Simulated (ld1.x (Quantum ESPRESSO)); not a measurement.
# Zirconium: generating and testing a PAW potential, part 2 of 2

Task: generate the file, and judge it by its errors in other configurations, its logarithmic derivatives, its ghosts and its cutoff.

ld1.x (Quantum ESPRESSO) 7.5; PBE, scalar-relativistic. The steps go on from the part before.

### 3 Transferability test

File Zr.test.in:

```
 &input
   title='Zr', zed=40., rel=1, dft='PBE', iswitch=2,
   config='[Kr] 4d2 5s2 5p0'
 /
 &test
   file_pseudo='Zr.UPF', nconf=8,
   configts(1)='4s2 4p6 4d2 5s2 5p0',
   configts(2)='4s2 4p6 4d2 5s1 5p0',
   configts(3)='4s2 4p6 4d2 5s0 5p0',
   configts(4)='4s2 4p6 4d1 5s0 5p0',
   configts(5)='4s2 4p6 4d1 5s2 5p0',
   configts(6)='4s2 4p6 4d3 5s0 5p0',
   configts(7)='4s2 4p6 4d2 5s0 5p1',
   configts(8)='4s2 4p5 4d2 5s2 5p0'
 /
```

Command:

```sh
$ ld1.x < Zr.test.in > Zr.test.out
```

Zr.test.out, the pseudopotential blocks:

```text
     ---------------------- Testing the pseudopotential ----------------------

     Zr
     scalar relativistic calculation

     atomic number is 40.00   valence charge is 12.00
     dft =SLA  PW   PBX  PBC   lsd =0 sic =0 latt =0  beta=0.20 tr2=1.0E-14
     mesh =1225 r(mesh) = 100.59681 xmin = -7.00 dx = 0.01250

     n l     nl             e AE (Ry)        e PS (Ry)    De AE-PS (Ry)
     1 0     4S   1( 2.00)       -4.00601       -4.00599       -0.00002
     2 1     4P   1( 6.00)       -2.38587       -2.38585       -0.00002
     3 2     4D   1( 2.00)       -0.26451       -0.26450       -0.00001
     2 0     5S   1( 2.00)       -0.32628       -0.32627       -0.00001
     3 1     5P   1( 0.00)       -0.10799       -0.10799       -0.00000

     eps = 1.4E-15  iter =  6

     Etot =   -7197.066779 Ry,   -3598.533389 Ha,  -97921.081979 eV
     Etotps =  -306.677737 Ry,    -153.338869 Ha,   -4172.563181 eV

     Ekin =     136.687645 Ry,      68.343823 Ha,    1859.730155 eV
     Encl =    -289.449304 Ry,    -144.724652 Ha,   -3938.158401 eV
     Ehrt =      73.867903 Ry,      36.933952 Ha,    1005.024026 eV
     Ecxc =    -227.783982 Ry,    -113.891991 Ha,   -3099.158961 eV
     (Ecc =      -0.148702 Ry,      -0.074351 Ha,      -2.023190 eV)

     ---------------------- End of pseudopotential test ----------------------

     ---------------------- Testing the pseudopotential ----------------------

     Zr
     scalar relativistic calculation

     atomic number is 40.00   valence charge is 12.00
     dft =SLA  PW   PBX  PBC   lsd =0 sic =0 latt =0  beta=0.20 tr2=1.0E-14
     mesh =1225 r(mesh) = 100.59681 xmin = -7.00 dx = 0.01250

     n l     nl             e AE (Ry)        e PS (Ry)    De AE-PS (Ry)
     1 0     4S   1( 2.00)       -4.49658       -4.49636       -0.00022
     2 1     4P   1( 6.00)       -2.87681       -2.87663       -0.00018
     3 2     4D   1( 2.00)       -0.73368       -0.73360       -0.00008
     2 0     5S   1( 1.00)       -0.73090       -0.73087       -0.00002
     3 1     5P   1( 0.00)       -0.46021       -0.46026        0.00005

     eps = 7.0E-15  iter = 13

     Etot =   -7196.542213 Ry,   -3598.271106 Ha,  -97913.944892 eV
     Etotps =  -306.153108 Ry,    -153.076554 Ha,   -4165.425240 eV
     dEtot_ae =       0.524566 Ry
     dEtot_ps =       0.524629 Ry,   Delta E=      -0.000063 Ry

     Ekin =     136.162471 Ry,      68.081236 Ha,    1852.584797 eV
     Encl =    -283.149666 Ry,    -141.574833 Ha,   -3852.447459 eV
     Ehrt =      68.308165 Ry,      34.154083 Ha,     929.379934 eV
     Ecxc =    -227.474079 Ry,    -113.737039 Ha,   -3094.942512 eV
     (Ecc =      -0.148702 Ry,      -0.074351 Ha,      -2.023190 eV)

     ---------------------- End of pseudopotential test ----------------------

     ---------------------- Testing the pseudopotential ----------------------

     Zr
     scalar relativistic calculation

     atomic number is 40.00   valence charge is 12.00
     dft =SLA  PW   PBX  PBC   lsd =0 sic =0 latt =0  beta=0.20 tr2=1.0E-14
     mesh =1225 r(mesh) = 100.59681 xmin = -7.00 dx = 0.01250

     n l     nl             e AE (Ry)        e PS (Ry)    De AE-PS (Ry)
     1 0     4S   1( 2.00)       -5.07046       -5.07006       -0.00041
     2 1     4P   1( 6.00)       -3.44852       -3.44822       -0.00031
     3 2     4D   1( 2.00)       -1.27152       -1.27142       -0.00010
     2 0     5S   1( 0.00)       -1.17881       -1.17882        0.00002
     3 1     5P   1( 0.00)       -0.85757       -0.85783        0.00026

     eps = 1.1E-15  iter = 14

     Etot =   -7195.591120 Ry,   -3597.795560 Ha,  -97901.004619 eV
     Etotps =  -305.201910 Ry,    -152.600955 Ha,   -4152.483522 eV
     dEtot_ae =       1.475659 Ry
     dEtot_ps =       1.475828 Ry,   Delta E=      -0.000169 Ry

     Ekin =     135.174709 Ry,      67.587355 Ha,    1839.145611 eV
     Encl =    -275.579497 Ry,    -137.789749 Ha,   -3749.450073 eV
     Ehrt =      62.344204 Ry,      31.172102 Ha,     848.236107 eV
     Ecxc =    -227.141325 Ry,    -113.570663 Ha,   -3090.415167 eV
     (Ecc =      -0.148702 Ry,      -0.074351 Ha,      -2.023190 eV)

     ---------------------- End of pseudopotential test ----------------------

     ---------------------- Testing the pseudopotential ----------------------

     Zr
     scalar relativistic calculation

     atomic number is 40.00   valence charge is 12.00
     dft =SLA  PW   PBX  PBC   lsd =0 sic =0 latt =0  beta=0.20 tr2=1.0E-14
     mesh =1225 r(mesh) = 100.59681 xmin = -7.00 dx = 0.01250

     n l     nl             e AE (Ry)        e PS (Ry)    De AE-PS (Ry)
     1 0     4S   1( 2.00)       -5.99378       -5.99190       -0.00188
     2 1     4P   1( 6.00)       -4.34899       -4.34770       -0.00129
     3 2     4D   1( 1.00)       -2.07285       -2.07260       -0.00025
     2 0     5S   1( 0.00)       -1.78561       -1.78647        0.00086
     3 1     5P   1( 0.00)       -1.39421       -1.39614        0.00193

     eps = 7.4E-16  iter = 11

     Etot =   -7193.928092 Ry,   -3596.964046 Ha,  -97878.377969 eV
     Etotps =  -303.539060 Ry,    -151.769530 Ha,   -4129.859303 eV
     dEtot_ae =       3.138687 Ry
     dEtot_ps =       3.138677 Ry,   Delta E=       0.000010 Ry

     Ekin =     133.462363 Ry,      66.731182 Ha,    1815.847955 eV
     Encl =    -264.324135 Ry,    -132.162068 Ha,   -3596.313070 eV
     Ehrt =      53.675656 Ry,      26.837828 Ha,     730.294499 eV
     Ecxc =    -226.352944 Ry,    -113.176472 Ha,   -3079.688687 eV
     (Ecc =      -0.148702 Ry,      -0.074351 Ha,      -2.023190 eV)

     ---------------------- End of pseudopotential test ----------------------

     ---------------------- Testing the pseudopotential ----------------------

     Zr
     scalar relativistic calculation

     atomic number is 40.00   valence charge is 12.00
     dft =SLA  PW   PBX  PBC   lsd =0 sic =0 latt =0  beta=0.20 tr2=1.0E-14
     mesh =1225 r(mesh) = 100.59681 xmin = -7.00 dx = 0.01250

     n l     nl             e AE (Ry)        e PS (Ry)    De AE-PS (Ry)
     1 0     4S   1( 2.00)       -4.72646       -4.72413       -0.00232
     2 1     4P   1( 6.00)       -3.09150       -3.08970       -0.00181
     3 2     4D   1( 1.00)       -0.88850       -0.88771       -0.00079
     2 0     5S   1( 2.00)       -0.81192       -0.81175       -0.00017
     3 1     5P   1( 0.00)       -0.51719       -0.51736        0.00017

     eps = 1.3E-15  iter = 13

     Etot =   -7196.503510 Ry,   -3598.251755 Ha,  -97913.418318 eV
     Etotps =  -306.114839 Ry,    -153.057419 Ha,   -4164.904557 eV
     dEtot_ae =       0.563269 Ry
     dEtot_ps =       0.562898 Ry,   Delta E=       0.000370 Ry

     Ekin =     136.266848 Ry,      68.133424 Ha,    1854.004919 eV
     Encl =    -281.326948 Ry,    -140.663474 Ha,   -3827.648122 eV
     Ehrt =      66.121599 Ry,      33.060799 Ha,     899.630180 eV
     Ecxc =    -227.176338 Ry,    -113.588169 Ha,   -3090.891535 eV
     (Ecc =      -0.148702 Ry,      -0.074351 Ha,      -2.023190 eV)

     ---------------------- End of pseudopotential test ----------------------

     ---------------------- Testing the pseudopotential ----------------------

     Zr
     scalar relativistic calculation

     atomic number is 40.00   valence charge is 12.00
     dft =SLA  PW   PBX  PBC   lsd =0 sic =0 latt =0  beta=0.20 tr2=1.0E-14
     mesh =1225 r(mesh) = 100.59681 xmin = -7.00 dx = 0.01250

     n l     nl             e AE (Ry)        e PS (Ry)    De AE-PS (Ry)
     1 0     4S   1( 2.00)       -4.29626       -4.29676        0.00050
     2 1     4P   1( 6.00)       -2.68846       -2.68874        0.00027
     3 2     4D   1( 3.00)       -0.59945       -0.59944       -0.00002
     2 0     5S   1( 0.00)       -0.65674       -0.65678        0.00004
     3 1     5P   1( 0.00)       -0.40744       -0.40759        0.00014

     eps = 6.2E-15  iter = 14

     Etot =   -7196.514013 Ry,   -3598.257007 Ha,  -97913.561222 eV
     Etotps =  -306.124695 Ry,    -153.062347 Ha,   -4165.038653 eV
     dEtot_ae =       0.552765 Ry
     dEtot_ps =       0.553043 Ry,   Delta E=      -0.000277 Ry

     Ekin =     135.980246 Ry,      67.990123 Ha,    1850.105499 eV
     Encl =    -284.664121 Ry,    -142.332060 Ha,   -3873.052669 eV
     Ehrt =      70.300741 Ry,      35.150371 Ha,     956.490312 eV
     Ecxc =    -227.741561 Ry,    -113.870781 Ha,   -3098.581796 eV
     (Ecc =      -0.148702 Ry,      -0.074351 Ha,      -2.023190 eV)

     ---------------------- End of pseudopotential test ----------------------

     ---------------------- Testing the pseudopotential ----------------------

     Zr
     scalar relativistic calculation

     atomic number is 40.00   valence charge is 12.00
     dft =SLA  PW   PBX  PBC   lsd =0 sic =0 latt =0  beta=0.20 tr2=1.0E-14
     mesh =1225 r(mesh) = 100.59681 xmin = -7.00 dx = 0.01250

     n l     nl             e AE (Ry)        e PS (Ry)    De AE-PS (Ry)
     1 0     4S   1( 2.00)       -4.58264       -4.58269        0.00005
     2 1     4P   1( 6.00)       -2.96171       -2.96159       -0.00012
     3 2     4D   1( 2.00)       -0.80483       -0.80453       -0.00030
     2 0     5S   1( 0.00)       -0.77878       -0.77863       -0.00016
     3 1     5P   1( 1.00)       -0.50340       -0.50347        0.00008

     eps = 8.6E-15  iter = 23

     Etot =   -7196.269130 Ry,   -3598.134565 Ha,  -97910.229412 eV
     Etotps =  -305.880173 Ry,    -152.940086 Ha,   -4161.711765 eV
     dEtot_ae =       0.797649 Ry
     dEtot_ps =       0.797564 Ry,   Delta E=       0.000085 Ry

     Ekin =     135.775650 Ry,      67.887825 Ha,    1847.321828 eV
     Encl =    -281.678438 Ry,    -140.839219 Ha,   -3832.430391 eV
     Ehrt =      67.416690 Ry,      33.708345 Ha,     917.250792 eV
     Ecxc =    -227.394074 Ry,    -113.697037 Ha,   -3093.853994 eV
     (Ecc =      -0.148702 Ry,      -0.074351 Ha,      -2.023190 eV)

     ---------------------- End of pseudopotential test ----------------------

     ---------------------- Testing the pseudopotential ----------------------

     Zr
     scalar relativistic calculation

     atomic number is 40.00   valence charge is 12.00
     dft =SLA  PW   PBX  PBC   lsd =0 sic =0 latt =0  beta=0.20 tr2=1.0E-14
     mesh =1225 r(mesh) = 100.59681 xmin = -7.00 dx = 0.01250

     n l     nl             e AE (Ry)        e PS (Ry)    De AE-PS (Ry)
     1 0     4S   1( 2.00)       -4.88249       -4.87318       -0.00931  !
     2 1     4P   1( 5.00)       -3.22951       -3.22278       -0.00673  !
     3 2     4D   1( 2.00)       -0.97324       -0.97090       -0.00234
     2 0     5S   1( 2.00)       -0.83676       -0.83649       -0.00027
     3 1     5P   1( 0.00)       -0.52961       -0.52947       -0.00014

     eps = 2.6E-15  iter = 14

     Etot =   -7194.274280 Ry,   -3597.137140 Ha,  -97883.088095 eV
     Etotps =  -303.887262 Ry,    -151.943631 Ha,   -4134.596827 eV
     dEtot_ae =       2.792499 Ry
     dEtot_ps =       2.790476 Ry,   Delta E=       0.002023 Ry

     Ekin =     133.929589 Ry,      66.964795 Ha,    1822.204889 eV
     Encl =    -275.813881 Ry,    -137.906941 Ha,   -3752.639029 eV
     Ehrt =      64.858937 Ry,      32.429469 Ha,     882.450798 eV
     Ecxc =    -226.861907 Ry,    -113.430953 Ha,   -3086.613485 eV
     (Ecc =      -0.148702 Ry,      -0.074351 Ha,      -2.023190 eV)

     ---------------------- End of pseudopotential test ----------------------
```

The tests as a table, with energies relative to 4s2 4p6 4d2 5s2 5p0.

```tsv
valence configuration	charge	ΔE all-electron (eV)	error AE − PS (meV)
4s2 4p6 4d2 5s1 5p0	+1	7.137	-0.9
4s2 4p6 4d2 5s0 5p0	+2	20.077	-2.3
4s2 4p6 4d1 5s0 5p0	+3	42.704	+0.1
4s2 4p6 4d1 5s2 5p0	+1	7.664	+5.0
4s2 4p6 4d3 5s0 5p0	+1	7.521	-3.8
4s2 4p6 4d2 5s0 5p1	+1	10.853	+1.2
4s2 4p5 4d2 5s2 5p0	+1	37.994	+28
```

### 4 Logarithmic derivatives

Taken from the files of the generation run. The phase is arctan(r·u′/u) with u = r·R, unwrapped, with energies in Ry. A pole is an energy at which the radial function vanishes at the test radius. The pseudo phase is shifted by a multiple of π to meet the all-electron one at the reference energy. Levels narrower than the energy grid can be missing from the poles. Left out: p, where the overlap operator is not positive , so their phases aren't trusted. The last column is the largest difference on the grid between −1 and +1 Ry.

| channel | radius (bohr) | reference (Ry) | poles AE | poles PS | window around the reference with phases within 0.05 rad (Ry) | largest difference near zero (rad) |
| --- | --- | --- | --- | --- | --- | --- |
| s | 2.77 | -0.33 | -3.96, 2.55 | -3.96, 2.46 | below 4.0 | 0.002 |
| d | 2.77 | -0.26 | 0.32 | 0.32 | the whole range | 0.000 |

Phases (rad) along the scan:

```csv
E (Ry),s AE,s PS,d AE,d PS
-6.00,1.405,1.405,1.421,1.421
-5.48,1.393,1.393,1.414,1.414
-4.96,1.376,1.376,1.405,1.405
-4.44,1.339,1.339,1.395,1.395
-3.92,-1.637,-1.637,1.383,1.383
-3.40,-1.765,-1.765,1.367,1.367
-2.88,-1.801,-1.801,1.347,1.347
-2.36,-1.840,-1.840,1.319,1.319
-1.84,-1.894,-1.894,1.276,1.276
-1.32,-1.982,-1.982,1.193,1.193
-0.80,-2.162,-2.162,0.947,0.947
-0.28,-2.665,-2.665,-0.772,-0.772
0.24,-3.783,-3.785,-1.535,-1.535
0.76,-4.338,-4.341,-1.704,-1.704
1.28,-4.533,-4.537,-1.825,-1.826
1.80,-4.630,-4.635,-1.999,-2.002
2.32,-4.691,-4.698,-2.435,-2.453
2.84,-4.737,-4.749,-3.623,-3.670
3.36,-4.777,-4.799,-4.279,-4.300
3.88,-4.819,-4.863,-4.487,-4.500
4.40,-4.867,-4.981,-4.585,-4.596
4.92,-4.934,-5.469,-4.645,-4.655
```

### 5 Cutoff and ghost test in a Bessel basis

A separate test, outside the generator: the pseudo-atom's Hamiltonian at the reference potential is diagonalised in spherical Bessel functions j_l(qr) that vanish at 20 bohr, with q² up to the cutoff.

No cutoffs are read. The overlap operator is not positive in p (lowest eigenvalue -0.306), so the test is not defined there. The ghost test is not conclusive.

### 6 Summary of results

What follows sums up all 2 parts.

| quantity | value |
| --- | --- |
| cutoffs | not determined |
| bound ghosts | not determined |
| largest test error (AE − PS) | +28 meV, for 4s2 4p5 4d2 5s2 5p0 |
| largest phase difference near zero energy, channels read | 0.002 rad |
| lowest eigenvalue of the overlap (Bessel basis) | -0.306 (p) |

**Reading.** The overlap operator is not positive definite in p, so a plane-wave run would break down once the basis is large enough. By total energies transferability is fair: the largest error is 28 meV on 38.0 eV, for 4s2 4p5 4d2 5s2 5p0. No cutoffs are read. Ghosts could not be judged. Near zero energy the phases of the channels with partial waves that could be evaluated agree within 0.002 rad. All of this concerns the isolated atom, not yet a solid.

Timing: the run behind this took 2.8 s of wall time on one thread of Intel Xeon 6975P-C. The machine was shared with other jobs.
